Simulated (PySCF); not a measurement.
# Rb₂: NMR shieldings, spin-spin couplings, relativistic core levels, part 2 of 2

PySCF 2.14.0. Atoms count from 0. Earlier steps stand in the parts before.

## 7. Spin-spin couplings: PBE0/pcJ-1 Rb:dyall-v2z, non-relativistic

What the job is given:

```
{"job": {"kind": "hj", "xc": "PBE0", "basis": {"default": "pcJ-1", "Rb": "dyall-v2z"}, "rel": "nr", "atoms": [0]}, "charge": 0, "multiplicity": 1}
Rb     2.160795    -0.037566     0.003012
Rb    -2.142672     0.008159    -0.015432
```

With the program's defaults for keys left out, this is: PBE0/pcJ-1 Rb:dyall-v2z indirect spin-spin coupling, non-relativistic, Gaussian nuclei, gas phase.

Standard output:

```text
non-relativistic SCF
coarse grid: 16176 points
cycle   1  E = -5879.5488553027  dE = -6.010e+01  |g| = 3.876e+00  |ddm| = 1.451e+00
cycle   2  E = -5879.5801050153  dE = -3.125e-02  |g| = 1.335e+00  |ddm| = 4.695e-01
cycle   3  E = -5879.6137570563  dE = -3.365e-02  |g| = 5.386e-01  |ddm| = 3.602e-01
cycle   4  E = -5879.6223125882  dE = -8.556e-03  |g| = 2.193e-02  |ddm| = 1.294e-01
cycle   5  E = -5879.6223389429  dE = -2.635e-05  |g| = 2.032e-03  |ddm| = 1.510e-02
cycle   6  E = -5879.6223395976  dE = -6.547e-07  |g| = 1.375e-04  |ddm| = 3.327e-03
final grid: 28088 points
cycle   7  E = -5879.6221960885  dE = -8.078e-08  |g| = 3.320e-04  |ddm| = 1.942e-03
cycle   8  E = -5879.6221960944  dE = -5.910e-09  |g| = 4.891e-05  |ddm| = 7.203e-04
converged SCF energy = -5879.6221960944
two-component SCF
cycle   1  E = -5879.6221960944  dE = -5.880e+03  |FDS-SDF| = 4.891e-05
cycle   2  E = -5879.6221960952  dE = -7.913e-10  |FDS-SDF| = 4.407e-05
converged, E = -5879.6221960952

Indirect spin-spin couplings
  i        j     bonds      J/Hz   K/1e19 T2/J   anisotropy/Hz
  0  85Rb   1  85Rb   1     2774.97    24608.99       -55.1
```

Run time: 34 s. Hardware: 1 thread of Intel Xeon 6975P-C, shared host; peak memory 0.68 GiB.

## 8. NMR shieldings: PBE0/pcJ-1 Rb:dyall-v2z, spin-free

What the job is given:

```
{"job": {"kind": "hnmr", "xc": "PBE0", "basis": {"default": "pcJ-1", "Rb": "dyall-v2z"}, "rel": "sf"}, "charge": 0, "multiplicity": 1}
Rb     2.160795    -0.037566     0.003012
Rb    -2.142672     0.008159    -0.015432
```

Level: PBE0/pcJ-1 Rb:dyall-v2z GIAO NMR shielding, spin-free X2C, Gaussian nuclei, gas phase.

Standard output:

```text
spin-free SCF
coarse grid: 16176 points
cycle   1  E = -5961.4457725961  dE = -2.157e-01  |g| = 2.269e-01  |ddm| = 1.228e+00
cycle   2  E = -5961.4463532556  dE = -5.807e-04  |g| = 8.924e-02  |ddm| = 2.050e-01
cycle   3  E = -5961.4474451252  dE = -1.092e-03  |g| = 4.604e-02  |ddm| = 1.337e-01
cycle   4  E = -5961.4478776373  dE = -4.325e-04  |g| = 3.966e-03  |ddm| = 4.688e-02
cycle   5  E = -5961.4478789726  dE = -1.335e-06  |g| = 9.311e-04  |ddm| = 4.494e-03
final grid: 28088 points
cycle   6  E = -5961.4474926480  dE = -1.942e-06  |g| = 2.495e-03  |ddm| = 4.799e-03
cycle   7  E = -5961.4474926917  dE = -4.367e-08  |g| = 7.643e-04  |ddm| = 1.897e-03
cycle   8  E = -5961.4474927666  dE = -7.485e-08  |g| = 5.184e-04  |ddm| = 1.572e-03
cycle   9  E = -5961.4474928281  dE = -6.150e-08  |g| = 1.109e-05  |ddm| = 5.077e-04
cycle  10  E = -5961.4474928283  dE = -2.019e-10  |g| = 5.791e-06  |ddm| = 1.322e-04
converged SCF energy = -5961.4474928283
check of the scalar solution
cycle   1  E = -5961.4474928283  dE = -5.961e+03  |FDS-SDF| = 5.791e-06
cycle   2  E = -5961.4474928283  dE = -3.911e-11  |FDS-SDF| = 3.422e-06
converged, E = -5961.4474928283

Field gradients (au) and densities at the nuclei (bohr^-3)
atom        Vxx        Vyy        Vzz        centre      nuclear mean
  0 Rb     0.0221     0.0221    -0.0442      53329.647      52939.552
  1 Rb     0.0221     0.0221    -0.0442      53329.647      52939.552
without picture change
  0 Rb                          -0.0443                     96226.646
  1 Rb                          -0.0443                     96226.646

Core orbital energies (eV)
atom   shell        mean    spread
  0 Rb 1s       -15082.324   0.000
  0 Rb 2s        -2031.371   0.000
  0 Rb 3s         -308.678   0.000
  0 Rb 4s          -34.526   0.000
  0 Rb 2p        -1799.606   0.001
  0 Rb 3p         -233.666   0.003
  0 Rb 4p          -17.411   0.003
  0 Rb 3d         -109.464   0.003
  1 Rb 1s       -15082.324   0.000
  1 Rb 2s        -2031.371   0.000
  1 Rb 3s         -308.678   0.000
  1 Rb 4s          -34.526   0.000
  1 Rb 2p        -1799.606   0.001
  1 Rb 3p         -233.666   0.003
  1 Rb 4p          -17.411   0.003
  1 Rb 3d         -109.464   0.003

Shielding tensors (ppm)
atom      isotropic    diamagn.    paramagn.     s11        s22        s33       span
  0 Rb     3313.71     3385.09      -71.38    3255.61    3255.61    3429.91     174.30
  1 Rb     3313.71     3385.09      -71.38    3255.61    3255.61    3429.91     174.30
```

Run time: 16 s. Hardware: 1 thread of Intel Xeon 6975P-C, shared host; peak memory 0.91 GiB.

## 9. Spin-spin couplings: PBE0/pcJ-1 Rb:dyall-v2z, spin-free

What the job is given:

```
{"job": {"kind": "hj", "xc": "PBE0", "basis": {"default": "pcJ-1", "Rb": "dyall-v2z"}, "rel": "sf", "atoms": [0]}, "charge": 0, "multiplicity": 1}
Rb     2.160795    -0.037566     0.003012
Rb    -2.142672     0.008159    -0.015432
```

Method: PBE0/pcJ-1 Rb:dyall-v2z indirect spin-spin coupling, X2C without spin-orbit coupling, Gaussian nuclei, gas phase.

Standard output:

```text
spin-free SCF
coarse grid: 16176 points
cycle   1  E = -5961.4457725961  dE = -2.157e-01  |g| = 2.269e-01  |ddm| = 1.228e+00
cycle   2  E = -5961.4463532556  dE = -5.807e-04  |g| = 8.924e-02  |ddm| = 2.050e-01
cycle   3  E = -5961.4474451252  dE = -1.092e-03  |g| = 4.604e-02  |ddm| = 1.337e-01
cycle   4  E = -5961.4478776373  dE = -4.325e-04  |g| = 3.966e-03  |ddm| = 4.688e-02
cycle   5  E = -5961.4478789726  dE = -1.335e-06  |g| = 9.311e-04  |ddm| = 4.494e-03
final grid: 28088 points
cycle   6  E = -5961.4474926480  dE = -1.942e-06  |g| = 2.495e-03  |ddm| = 4.799e-03
cycle   7  E = -5961.4474926917  dE = -4.367e-08  |g| = 7.643e-04  |ddm| = 1.897e-03
cycle   8  E = -5961.4474927666  dE = -7.485e-08  |g| = 5.184e-04  |ddm| = 1.572e-03
cycle   9  E = -5961.4474928281  dE = -6.150e-08  |g| = 1.109e-05  |ddm| = 5.077e-04
cycle  10  E = -5961.4474928283  dE = -2.019e-10  |g| = 5.791e-06  |ddm| = 1.322e-04
converged SCF energy = -5961.4474928283
two-component SCF
cycle   1  E = -5961.4474928283  dE = -5.961e+03  |FDS-SDF| = 5.791e-06
cycle   2  E = -5961.4474928283  dE = -4.093e-11  |FDS-SDF| = 3.422e-06
converged, E = -5961.4474928283

Indirect spin-spin couplings
  i        j     bonds      J/Hz   K/1e19 T2/J   anisotropy/Hz
  0  85Rb   1  85Rb   1     4072.06    36111.83       -70.7
```

Wall time 42 s (1 thread of Intel Xeon 6975P-C, shared host); peak memory 0.7 GiB.

## 10. NMR shieldings: PBE0/pcJ-1 Rb:dyall-v2z (no two-electron spin-orbit screening), spin–orbit

What the job is given:

```
{"job": {"kind": "hnmr", "xc": "PBE0", "basis": {"default": "pcJ-1", "Rb": "dyall-v2z"}, "rel": "so", "snso": false}, "charge": 0, "multiplicity": 1}
Rb     2.160795    -0.037566     0.003012
Rb    -2.142672     0.008159    -0.015432
```

With the program's defaults for keys left out, this is: PBE0/pcJ-1 Rb:dyall-v2z GIAO NMR shielding, X2C with spin-orbit coupling, one-electron part alone, Gaussian nuclei, gas phase.

Standard output:

```text
spin-free SCF
coarse grid: 16176 points
cycle   1  E = -5961.4457725961  dE = -2.157e-01  |g| = 2.269e-01  |ddm| = 1.228e+00
cycle   2  E = -5961.4463532556  dE = -5.807e-04  |g| = 8.924e-02  |ddm| = 2.050e-01
cycle   3  E = -5961.4474451252  dE = -1.092e-03  |g| = 4.604e-02  |ddm| = 1.337e-01
cycle   4  E = -5961.4478776373  dE = -4.325e-04  |g| = 3.966e-03  |ddm| = 4.688e-02
cycle   5  E = -5961.4478789726  dE = -1.335e-06  |g| = 9.311e-04  |ddm| = 4.494e-03
final grid: 28088 points
cycle   6  E = -5961.4474926480  dE = -1.942e-06  |g| = 2.495e-03  |ddm| = 4.799e-03
cycle   7  E = -5961.4474926917  dE = -4.367e-08  |g| = 7.643e-04  |ddm| = 1.897e-03
cycle   8  E = -5961.4474927666  dE = -7.485e-08  |g| = 5.184e-04  |ddm| = 1.572e-03
cycle   9  E = -5961.4474928281  dE = -6.150e-08  |g| = 1.109e-05  |ddm| = 5.077e-04
cycle  10  E = -5961.4474928283  dE = -2.019e-10  |g| = 5.791e-06  |ddm| = 1.322e-04
converged SCF energy = -5961.4474928283
two-component SCF
cycle   1  E = -5961.2316601006  dE = -5.961e+03  |FDS-SDF| = 4.362e+01
cycle   2  E = -5961.7025420481  dE = -4.709e-01  |FDS-SDF| = 1.745e-01
cycle   3  E = -5961.7027887987  dE = -2.468e-04  |FDS-SDF| = 5.595e-03
cycle   4  E = -5961.7027903960  dE = -1.597e-06  |FDS-SDF| = 2.620e-03
cycle   5  E = -5961.7027905814  dE = -1.854e-07  |FDS-SDF| = 4.692e-04
cycle   6  E = -5961.7027905908  dE = -9.426e-09  |FDS-SDF| = 3.136e-05
converged, E = -5961.7027905908

Field gradients (au) and densities at the nuclei (bohr^-3)
atom        Vxx        Vyy        Vzz        centre      nuclear mean
  0 Rb     0.0222     0.0222    -0.0444      53336.553      52946.462
  1 Rb     0.0222     0.0222    -0.0444      53336.553      52946.462
without picture change
  0 Rb                          -0.0444                     96225.538
  1 Rb                          -0.0444                     96225.538

Core orbital energies (eV)
atom   shell        mean    spread
  0 Rb 1s       -15082.053   0.000
  0 Rb 2s        -2031.316   0.000
  0 Rb 3s         -308.666   0.000
  0 Rb 4s          -34.524   0.000
  0 Rb 2p1/2     -1842.798   0.000
  0 Rb 2p3/2     -1778.646   0.001
  0 Rb 3p1/2      -240.265   0.000
  0 Rb 3p3/2      -230.467   0.002
  0 Rb 4p1/2       -18.062   0.000
  0 Rb 4p3/2       -17.098   0.002
  0 Rb 3d3/2      -110.728   0.002
  0 Rb 3d5/2      -108.621   0.002
  1 Rb 1s       -15082.053   0.000
  1 Rb 2s        -2031.316   0.000
  1 Rb 3s         -308.666   0.000
  1 Rb 4s          -34.524   0.000
  1 Rb 2p1/2     -1842.798   0.000
  1 Rb 2p3/2     -1778.646   0.001
  1 Rb 3p1/2      -240.265   0.000
  1 Rb 3p3/2      -230.467   0.002
  1 Rb 4p1/2       -18.062   0.000
  1 Rb 4p3/2       -17.098   0.002
  1 Rb 3d3/2      -110.728   0.002
  1 Rb 3d5/2      -108.621   0.002

Shielding tensors (ppm)
atom      isotropic    diamagn.    paramagn.     s11        s22        s33       span
  0 Rb     3621.90     3208.75      413.16    3557.09    3557.09    3751.52     194.43
  1 Rb     3621.90     3208.75      413.16    3557.09    3557.09    3751.52     194.43
```

Wall time 48 s (1 thread of Intel Xeon 6975P-C, shared host); peak memory 1.1 GiB.

In short:

```csv
quantity,value
energy from spin-orbit coupling,-0.2553 Eh
```

## 11. Shieldings side by side

```csv
run,Rb0,Rb1,time
"step 3, PBE0/pcJ-1 Rb:dyall-v2z, spin–orbit",3622.3,3622.3,50 s
"step 6, PBE0/pcJ-1 Rb:dyall-v2z, non-relativistic",3252.1,3252.1,12 s
"step 8, PBE0/pcJ-1 Rb:dyall-v2z, spin-free",3313.7,3313.7,16 s
"step 10, PBE0/pcJ-1 Rb:dyall-v2z (no two-electron spin-orbit screening), spin–orbit (one-electron part alone)",3621.9,3621.9,48 s
```

## 12. What came out

What follows sums up all 2 parts.

| quantity | value |
| --- | --- |
| point group | Dinfh |
| rotational constants (main isotopes) | 0.64, 0.64 GHz |
| energy from spin-orbit coupling (step 3, PBE0/pcJ-1 Rb:dyall-v2z, spin–orbit) | -0.2269 Eh |
| shieldings (step 3, PBE0/pcJ-1 Rb:dyall-v2z, spin–orbit) | Rb0 3622.3, Rb1 3622.3 ppm |
| energy from spin-orbit coupling (step 4, PBE0/pcJ-1 Rb:dyall-v2z, spin–orbit) | -0.2269 Eh |
| largest reduced coupling (step 4, PBE0/pcJ-1 Rb:dyall-v2z, spin–orbit) | Rb0–Rb1: J = 4069.8 Hz, K = 36091·10¹⁹ T²/J |
| Rb0 3d5/2 binding energy (step 5, PBE0/pcJ-1 Rb:dyall-v2z, spin–orbit) | 115.3 eV, 3d3/2 116.9 eV |
| energy from spin-orbit coupling (step 5, PBE0/pcJ-1 Rb:dyall-v2z, spin–orbit) | -0.2269 Eh |
| shieldings (step 6, PBE0/pcJ-1 Rb:dyall-v2z, non-relativistic) | Rb0 3252.1, Rb1 3252.1 ppm |
| largest reduced coupling (step 7, PBE0/pcJ-1 Rb:dyall-v2z, non-relativistic) | Rb0–Rb1: J = 2775.0 Hz, K = 24609·10¹⁹ T²/J |
| shieldings (step 8, PBE0/pcJ-1 Rb:dyall-v2z, spin-free) | Rb0 3313.7, Rb1 3313.7 ppm |
| largest reduced coupling (step 9, PBE0/pcJ-1 Rb:dyall-v2z, spin-free) | Rb0–Rb1: J = 4072.1 Hz, K = 36112·10¹⁹ T²/J |
| energy from spin-orbit coupling (step 10, PBE0/pcJ-1 Rb:dyall-v2z (no two-electron spin-orbit screening), spin–orbit (one-electron part alone)) | -0.2553 Eh |
| shieldings (step 10, PBE0/pcJ-1 Rb:dyall-v2z (no two-electron spin-orbit screening), spin–orbit (one-electron part alone)) | Rb0 3621.9, Rb1 3621.9 ppm |

**Reading.** The optimisation took 5 steps and gained 0.074 eV; among the close pairs (by a distance rule), Rb0–Rb1 changed most, from 3.809 to 4.304 Å. Couplings to heavy atoms from non-relativistic runs lack large relativistic terms. Rb0 (with its equivalent atoms) moves most between the runs, by 370 ppm; the labels say what changes from run to run.
